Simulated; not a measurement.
# As: one candidate of a structure search

Where does this trial cell of As go when cell and atoms are let free?

Method: DFT PBE, scalar-relativistic, plane waves, PAW.

### 1 The system as given

The structure is orthorhombic, space group Pmmn (No. 59). Conventional cell: a = 2.607 Å, b = 4.352 Å, c = 3.606 Å, α = 90.00°, β = 90.00°, γ = 90.00°. As (site symmetry mm2) has 6 As at 2.61 to 2.92 Å as nearest neighbours.

As a file:

```
As
1.0
     2.60708    0.00000    0.00000
     0.00000    4.35206    0.00000
     0.00000    0.00000    3.60586
As
2
Direct
  0.00000 0.00000 0.69975
  0.50000 0.50000 0.30025
```

A structure generator made this guess: random cell by space group and Wyckoff sites (Pmmn, No. 59). Lengths come from tabulated atomic sizes and are only a guess.

### 2 The guess as it stands, on a coarse mesh

Contents of input.yaml:

```yaml
crystal:
  lattice:
    - [2.60708154, 0.0, 0.0]
    - [0.0, 4.35205637, 0.0]
    - [0.0, 0.0, 3.60585768]
  atoms:
    - { symbol: As, position: [0.0, 0.0, 0.69975108] }
    - { symbol: As, position: [0.5, 0.5, 0.30024892] }
basis:
  ecutwfc: 420
kpoints:
  mp_grid: { grid: [6, 4, 6] }
hamiltonian:
  xc: pbe
scf:
  occupations: { method: gaussian, width: 0.1 }
  lower_state_search: "off"
output:
  forces: true
  stress: true
  eigenvalues: true
```

The run is started by

```bash
$ dft run input.yaml --threads 1 --pin off --max-ram 2560MiB --backend cpu --events-out ev --progress --plain --runs-dir out
```

The log of the run, cut to the lines that bear on the results:

```text
Warning: RAYON_NUM_THREADS=1 ignored (pool sized by the plan → 1); use --threads N
[...]
Pseudopotentials: kind: paw
Pseudopotential: As, paw, valence charge 15, recommended cutoff 420 eV (normal), As.paw
Functional definition: PBE
[...]
Crystal: 2 atoms, lattice volume = 40.913 Å³
Basis set: ecut = 420 eV, 811 PW (Γ), exchange–correlation on 36×60×50 points (8 copies of the dense FFT grid, shifted against one another)
Bands: 19, of which v1, the nominal top of the filled ones, is band 15 counted from 1 (14 counted from 0)
Symmetry: 8 space group operations
Space group: Pmmn (ITA 59), of the structure as read, at distance tolerance 3.4e-5 Å
k-points: 48 of 144
[...]
SCF converged after 6 iterations
Free energy (F): -9711.184554 eV
[...]
E sigma→0 (E₀):  -9711.181987 eV
Entropy (-TS):   -0.005136 eV (-2.568 meV/atom)
Fermi energy:    11.342949 eV
[...]
--- Forces (eV/Å), atoms counted from 1 ---
  atom   1  As     0.00000000     0.00000000     0.28275487
  atom   2  As     0.00000000     0.00000000    -0.28275487
[...]
--- Stress (GPa, compression-positive) ---
        5.731170       0.000000       0.000000
        0.000000       3.588441       0.000000
        0.000000       0.000000      -1.318207
  P = ⅓ Tr σ = 2.6671 GPa (26.671 kbar)
--- Band table (eV; the first three rows and the last of 48) ---
  k-point 0: bands = ["-24.9681", "-24.9581", "-24.8904", "-24.8857", "-24.8758", "-24.8609", "-24.8599", "-24.8490", "-24.8475", "-24.8371", "-3.6174", "1.4271", "5.8084", "8.7411", "12.2441", "14.9548", "15.9317", "16.6757", "19.4761"]
[...]
```

Wall time 3.5 s (1 thread of Arm Neoverse N1, shared host); peak memory 0.3 GiB.

The probe gives pressure 2.7 GPa, largest force 0.28 eV/Å, gap on this mesh none (metal). A cheap, loose relaxation comes first.

[end of part 1 of 4]
